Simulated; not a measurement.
# CH4AlBrO2: two torsions

A grid of calculations on CH4AlBrO2, SMILES C[O][Al]([OH])[Br], to see where the energy is lowest and how it rises around there.

Computed with an electronic-structure code. Level: RHF/def2-SVP.

### Step 1. The starting structure

SMILES `C[O][Al]([OH])[Br]`, 9 atoms, charge 0, spin multiplicity 1.

Atoms are counted from 1 here; the program's logs count them from 0.

Bond lengths: C1–O2 1.404 Å, C1–H6 1.115 Å, C1–H7 1.113 Å, C1–H8 1.113 Å, O2–Al3 1.698 Å, Al3–O4 1.706 Å, Al3–Br5 2.267 Å, O4–H9 0.970 Å. Angles: O2–C1–H6 113.2°, O2–C1–H7 110.3°, O2–C1–H8 110.4°, H6–C1–H7 107.7°, H6–C1–H8 107.6°, H7–C1–H8 107.3°, C1–O2–Al3 136.2°, O2–Al3–O4 117.0°, O2–Al3–Br5 120.4°, O4–Al3–Br5 122.6°, Al3–O4–H9 121.9°.

Coordinates:

```mol
CH4AlBrO2
  3D, bonds by distance, orders not assigned

  9  8  0  0  0  0  0  0  0  0999 V2000
    0.2485   -1.4974   -0.8319 C   0  0
   -0.0001   -0.6738    0.2776 O   0  0
   -0.1488    0.9940    0.5577 Al  0  0
   -0.4842    1.4832    2.1577 O   0  0
    0.0993    2.4694   -1.1450 Br  0  0
    0.4319   -0.9256   -1.7713 H   0  0
    1.1401   -2.1374   -0.6461 H   0  0
   -0.6151   -2.1762   -1.0133 H   0  0
   -0.5832    2.4176    2.3976 H   0  0
  1  2  8  0
  1  6  8  0
  1  7  8  0
  1  8  8  0
  2  3  8  0
  3  4  8  0
  3  5  8  0
  4  9  8  0
M  END
```

This geometry comes from a loose relaxation at PBE in a small basis, which is not shown.

### Step 2. Relaxing the molecule

input.yaml

```yaml
crystal:
  periodic: [false, false, false]
  atoms:
    - { symbol: C, position_ang: [0.248519, -1.497388, -0.831901] }
    - { symbol: O, position_ang: [-9.2e-05, -0.673807, 0.277555] }
    - { symbol: Al, position_ang: [-0.148764, 0.993954, 0.557674] }
    - { symbol: O, position_ang: [-0.484237, 1.483176, 2.157698] }
    - { symbol: Br, position_ang: [0.099344, 2.469417, -1.145035] }
    - { symbol: H, position_ang: [0.431944, -0.925609, -1.771254] }
    - { symbol: H, position_ang: [1.140119, -2.137428, -0.646146] }
    - { symbol: H, position_ang: [-0.6151, -2.176226, -1.013252] }
    - { symbol: H, position_ang: [-0.583234, 2.41761, 2.397564] }
basis:
  gaussian: { orbitals: def2-SVP }
hamiltonian:
  xc: hf
output:
  forces: true
relax:
  f_tol: 0.003
  max_steps: 120
```

The run is started by

```bash
$ dft run input.yaml --threads 1 --pin off --max-ram 2560MiB --backend cpu --events-out ev --progress --plain --runs-dir out
```

The program printed:

```text
Warning: RAYON_NUM_THREADS=1 ignored (pool sized by the plan → 1); use --threads N
The last accepted step is kept in <dir> (removed where the run ends without a failure and the disk answers)
Engine: dft, aarch64-unknown-linux-gnu
Functional definition: HF
  exchange = exact_x
  correlation = 0
1155 factors; integrals over basis functions are off by at most 3.9e-4 eV
mean field evaluation 1: about -81735.9144 eV, gradient 4.5e1 eV
mean field evaluation 2: about -81735.9826 eV, gradient 4.5e1 eV
mean field evaluation 4: about -81740.0579 eV, gradient 2.9e0 eV
mean field evaluation 8: about -81740.0940 eV, gradient 1.9e-1 eV
mean field -81740.09409275 eV, -3003.8930524828 hartree, gradient 1.8e-5 eV, S^2 0.000000; 0 other end points of the search recorded, 0 dependent functions left out
the calculation of the forces begins
reference -81740.09409275 eV, -3003.8930524828 hartree; 37, 37 occupied and 75, 75 virtual orbitals, 1155 factors
relax step   1: F+E_penalty+E_count = -81740.09409275 eV  Δ(F+E_penalty+E_count) = +0.000e0 eV  max|allowed force component| = 1.514e0 eV/Å  Δτ_max = 0.0000 Å  (35 SCF iters, accepted)
these checks for a lower state are left out or cut short: starts, cluster_reference, orbital_swaps, neighbouring_geometries, increment
1155 factors; integrals over basis functions are off by at most 3.7e-4 eV
mean field evaluation 16: about -81740.1735 eV, gradient 3.8e-4 eV
mean field -81740.17348713 eV, -3003.8959701725 hartree, gradient 5.2e-5 eV, S^2 0.000000; 0 other end points of the search recorded, 0 dependent functions left out
the calculation of the forces begins
reference -81740.17348713 eV, -3003.8959701725 hartree; 37, 37 occupied and 75, 75 virtual orbitals, 1155 factors
relax step   2: F+E_penalty+E_count = -81740.17348713 eV  Δ(F+E_penalty+E_count) = -7.939e-2 eV  max|allowed force component| = 5.697e-1 eV/Å  Δτ_max = 0.0315 Å  (33 SCF iters, accepted)
these checks for a lower state are left out or cut short: starts, cluster_reference, orbital_swaps, neighbouring_geometries, increment
1155 factors; integrals over basis functions are off by at most 3.5e-4 eV
mean field -81740.19448501 eV, -3003.8967418305 hartree, gradient 5.0e-5 eV, S^2 0.000000; 0 other end points of the search recorded, 0 dependent functions left out
the calculation of the forces begins
reference -81740.19448501 eV, -3003.8967418305 hartree; 37, 37 occupied and 75, 75 virtual orbitals, 1155 factors
relax step   3: F+E_penalty+E_count = -81740.19448501 eV  Δ(F+E_penalty+E_count) = -2.100e-2 eV  max|allowed force component| = 2.073e-1 eV/Å  Δτ_max = 0.0249 Å  (33 SCF iters, accepted)
these checks for a lower state are left out or cut short: starts, cluster_reference, orbital_swaps, neighbouring_geometries, increment
1155 factors; integrals over basis functions are off by at most 3.4e-4 eV
mean field evaluation 32: about -81740.2038 eV, gradient 2.3e-5 eV
mean field -81740.20384820 eV, -3003.8970859213 hartree, gradient 5.1e-5 eV, S^2 0.000000; 0 other end points of the search recorded, 0 dependent functions left out
the calculation of the forces begins
reference -81740.20384820 eV, -3003.8970859213 hartree; 37, 37 occupied and 75, 75 virtual orbitals, 1155 factors
relax step   4: F+E_penalty+E_count = -81740.20384820 eV  Δ(F+E_penalty+E_count) = -9.363e-3 eV  max|allowed force component| = 1.376e-1 eV/Å  Δτ_max = 0.0303 Å  (33 SCF iters, accepted)
these checks for a lower state are left out or cut short: starts, cluster_reference, orbital_swaps, neighbouring_geometries, increment
1155 factors; integrals over basis functions are off by at most 3.2e-4 eV
mean field -81740.21416702 eV, -3003.8974651308 hartree, gradient 5.3e-5 eV, S^2 0.000000; 0 other end points of the search recorded, 0 dependent functions left out
the calculation of the forces begins
reference -81740.21416702 eV, -3003.8974651308 hartree; 37, 37 occupied and 75, 75 virtual orbitals, 1155 factors
relax step   5: F+E_penalty+E_count = -81740.21416702 eV  Δ(F+E_penalty+E_count) = -1.032e-2 eV  max|allowed force component| = 1.839e-1 eV/Å  Δτ_max = 0.0750 Å  (32 SCF iters, accepted)
these checks for a lower state are left out or cut short: starts, cluster_reference, orbital_swaps, neighbouring_geometries, increment
1155 factors; integrals over basis functions are off by at most 3.1e-4 eV
mean field -81740.21757765 eV, -3003.8975904692 hartree, gradient 5.6e-5 eV, S^2 0.000000; 0 other end points of the search recorded, 0 dependent functions left out
the calculation of the forces begins
reference -81740.21757765 eV, -3003.8975904692 hartree; 37, 37 occupied and 75, 75 virtual orbitals, 1155 factors
relax step   6: F+E_penalty+E_count = -81740.21757765 eV  Δ(F+E_penalty+E_count) = -3.411e-3 eV  max|allowed force component| = 1.613e-1 eV/Å  Δτ_max = 0.0391 Å  (33 SCF iters, accepted)
these checks for a lower state are left out or cut short: starts, cluster_reference, orbital_swaps, neighbouring_geometries, increment
1155 factors; integrals over basis functions are off by at most 3.1e-4 eV
mean field -81740.21928032 eV, -3003.8976530410 hartree, gradient 5.6e-5 eV, S^2 0.000000; 0 other end points of the search recorded, 0 dependent functions left out
the calculation of the forces begins
reference -81740.21928032 eV, -3003.8976530410 hartree; 37, 37 occupied and 75, 75 virtual orbitals, 1155 factors
relax step   7: F+E_penalty+E_count = -81740.21928032 eV  Δ(F+E_penalty+E_count) = -1.703e-3 eV  max|allowed force component| = 7.843e-2 eV/Å  Δτ_max = 0.0331 Å  (33 SCF iters, accepted)
these checks for a lower state are left out or cut short: starts, cluster_reference, orbital_swaps, neighbouring_geometries, increment
1155 factors; integrals over basis functions are off by at most 3.1e-4 eV
mean field -81740.21964058 eV, -3003.8976662804 hartree, gradient 5.7e-5 eV, S^2 0.000000; 0 other end points of the search recorded, 0 dependent functions left out
the calculation of the forces begins
reference -81740.21964058 eV, -3003.8976662804 hartree; 37, 37 occupied and 75, 75 virtual orbitals, 1155 factors
relax step   8: F+E_penalty+E_count = -81740.21964058 eV  Δ(F+E_penalty+E_count) = -3.603e-4 eV  max|allowed force component| = 5.497e-2 eV/Å  Δτ_max = 0.0212 Å  (34 SCF iters, accepted)
these checks for a lower state are left out or cut short: starts, cluster_reference, orbital_swaps, neighbouring_geometries, increment
1155 factors; integrals over basis functions are off by at most 3.0e-4 eV
mean field evaluation 64: about -81740.2195 eV, gradient 5.4e-1 eV
mean field -81740.22003700 eV, -3003.8976808487 hartree, gradient 5.7e-5 eV, S^2 0.000000; 0 other end points of the search recorded, 0 dependent functions left out
the calculation of the forces begins
reference -81740.22003700 eV, -3003.8976808487 hartree; 37, 37 occupied and 75, 75 virtual orbitals, 1155 factors
relax step   9: F+E_penalty+E_count = -81740.22003700 eV  Δ(F+E_penalty+E_count) = -3.964e-4 eV  max|allowed force component| = 3.198e-2 eV/Å  Δτ_max = 0.0163 Å  (34 SCF iters, accepted)
these checks for a lower state are left out or cut short: starts, cluster_reference, orbital_swaps, neighbouring_geometries, increment
1155 factors; integrals over basis functions are off by at most 3.0e-4 eV
mean field -81740.22010711 eV, -3003.8976834250 hartree, gradient 5.7e-5 eV, S^2 0.000000; 0 other end points of the search recorded, 0 dependent functions left out
the calculation of the forces begins
reference -81740.22010711 eV, -3003.8976834250 hartree; 37, 37 occupied and 75, 75 virtual orbitals, 1155 factors
relax step  10: F+E_penalty+E_count = -81740.22010711 eV  Δ(F+E_penalty+E_count) = -7.011e-5 eV  max|allowed force component| = 5.250e-3 eV/Å  Δτ_max = 0.0119 Å  (34 SCF iters, accepted)
these checks for a lower state are left out or cut short: starts, cluster_reference, orbital_swaps, neighbouring_geometries, increment
1155 factors; integrals over basis functions are off by at most 3.0e-4 eV
mean field -81740.22011871 eV, -3003.8976838514 hartree, gradient 2.2e-5 eV, S^2 0.000000; 0 other end points of the search recorded, 0 dependent functions left out
the calculation of the forces begins
reference -81740.22011871 eV, -3003.8976838514 hartree; 37, 37 occupied and 75, 75 virtual orbitals, 1155 factors
relax step  11: F+E_penalty+E_count = -81740.22011871 eV  Δ(F+E_penalty+E_count) = -1.160e-5 eV  max|allowed force component| = 1.349e-3 eV/Å  Δτ_max = 0.0041 Å  (24 SCF iters, accepted)
these checks for a lower state are left out or cut short: starts, cluster_reference, orbital_swaps, neighbouring_geometries, increment
1155 factors; integrals over basis functions are off by at most 3.0e-4 eV
mean field -81740.22012288 eV, -3003.8976840046 hartree, gradient 2.4e-5 eV, S^2 0.000000; 0 other end points of the search recorded, 0 dependent functions left out
the calculation of the forces begins
reference -81740.22012288 eV, -3003.8976840046 hartree; 37, 37 occupied and 75, 75 virtual orbitals, 1155 factors
relax step  12: F+E_penalty+E_count = -81740.22012288 eV  Δ(F+E_penalty+E_count) = -4.168e-6 eV  max|allowed force component| = 2.097e-3 eV/Å  Δτ_max = 0.0053 Å  (24 SCF iters, accepted)
these checks for a lower state are left out or cut short: starts, cluster_reference, orbital_swaps, neighbouring_geometries, increment
1155 factors; integrals over basis functions are off by at most 3.0e-4 eV
mean field -81740.22011957 eV, -3003.8976838829 hartree, gradient 1.3e-5 eV, S^2 0.000000; 0 other end points of the search recorded, 0 dependent functions left out
the calculation of the forces begins
reference -81740.22011957 eV, -3003.8976838829 hartree; 37, 37 occupied and 75, 75 virtual orbitals, 1155 factors
relax step  13: F+E_penalty+E_count = -81740.22011957 eV  Δ(F+E_penalty+E_count) = +3.309e-6 eV  max|allowed force component| = 5.050e-3 eV/Å  Δτ_max = 0.0040 Å  (25 SCF iters, rejected (line search))
these checks for a lower state are left out or cut short: starts, cluster_reference, orbital_swaps, neighbouring_geometries, increment
1155 factors; integrals over basis functions are off by at most 3.0e-4 eV
mean field evaluation 96: about -81740.2201 eV, gradient 3.1e-5 eV
mean field -81740.22012400 eV, -3003.8976840459 hartree, gradient 8.5e-5 eV, S^2 0.000000; 0 other end points of the search recorded, 0 dependent functions left out
the calculation of the forces begins
reference -81740.22012400 eV, -3003.8976840459 hartree; 37, 37 occupied and 75, 75 virtual orbitals, 1155 factors
relax step  14: F+E_penalty+E_count = -81740.22012400 eV  Δ(F+E_penalty+E_count) = -1.125e-6 eV  max|allowed force component| = 1.478e-3 eV/Å  Δτ_max = 0.0019 Å  (20 SCF iters, accepted)
1155 factors; integrals over basis functions are off by at most 3.0e-4 eV
mean field -81740.22012400 eV, -3003.8976840459 hartree, gradient 8.5e-5 eV, S^2 0.000000; 1 other end points of the search recorded, 0 dependent functions left out
the calculation of the forces begins
reference -81740.22012400 eV, -3003.8976840459 hartree; 37, 37 occupied and 75, 75 virtual orbitals, 1155 factors
Total energy: -81740.22012400 eV, -3003.8976840459 hartree
Atom 0 at     0.250339    -1.539765    -0.838938 Å, force     0.000514     0.000366     0.000151 eV/Å
Atom 1 at     0.019265    -0.538217     0.083660 Å, force    -0.001278     0.001367     0.000987 eV/Å
Atom 2 at    -0.141819     1.053863     0.501209 Å, force     0.001478     0.000270     0.000932 eV/Å
Atom 3 at    -0.473483     1.477752     2.084325 Å, force    -0.000850    -0.000593     0.000885 eV/Å
Atom 4 at     0.086939     2.666901    -1.067066 Å, force    -0.000089    -0.000019    -0.001012 eV/Å
Atom 5 at     0.442113    -1.136295    -1.836800 Å, force    -0.000436    -0.000945     0.000011 eV/Å
Atom 6 at     1.114387    -2.137285    -0.541918 Å, force    -0.000067    -0.000370    -0.000850 eV/Å
Atom 7 at    -0.612840    -2.205309    -0.901417 Å, force     0.000599    -0.000050    -0.000567 eV/Å
Atom 8 at    -0.596402     2.312053     2.499848 Å, force     0.000129    -0.000026    -0.000537 eV/Å
Dipole moment:    -0.000917    -0.065212     0.018886 e Å
```

Run time: 47 s. Hardware: 1 thread of Arm Neoverse V1, shared host; peak memory 0.24 GiB.

Along the way:

```
step  energy from step 1 (eV)  largest force component (eV/Å)
   1                   0.0000                          1.5141
   2                  -0.0794                          0.5697
   3                  -0.1004                          0.2073
   4                  -0.1098                          0.1376
   5                  -0.1201                          0.1839
   6                  -0.1235                          0.1613
   7                  -0.1252                          0.0784
   8                  -0.1255                          0.0550
   9                  -0.1259                          0.0320
  10                  -0.1260                          0.0053
  11                  -0.1260                          0.0013
  12                  -0.1260                          0.0021
  13                  -0.1260                          0.0050
  14                  -0.1260                          0.0015
```

Close pairs (by a distance rule), those that changed most:

```
   bond  before (Å)  after (Å)  change (Å)
 O2–Al3       1.698      1.654      -0.044
 Al3–O4       1.706      1.672      -0.034
  O4–H9       0.970      0.940      -0.030
  C1–O2       1.404      1.381      -0.023
  C1–H8       1.113      1.092      -0.022
  C1–H6       1.115      1.093      -0.022
  C1–H7       1.113      1.092      -0.021
Al3–Br5       2.267      2.261      -0.005
```

(Part 1 of 2 ends here.)
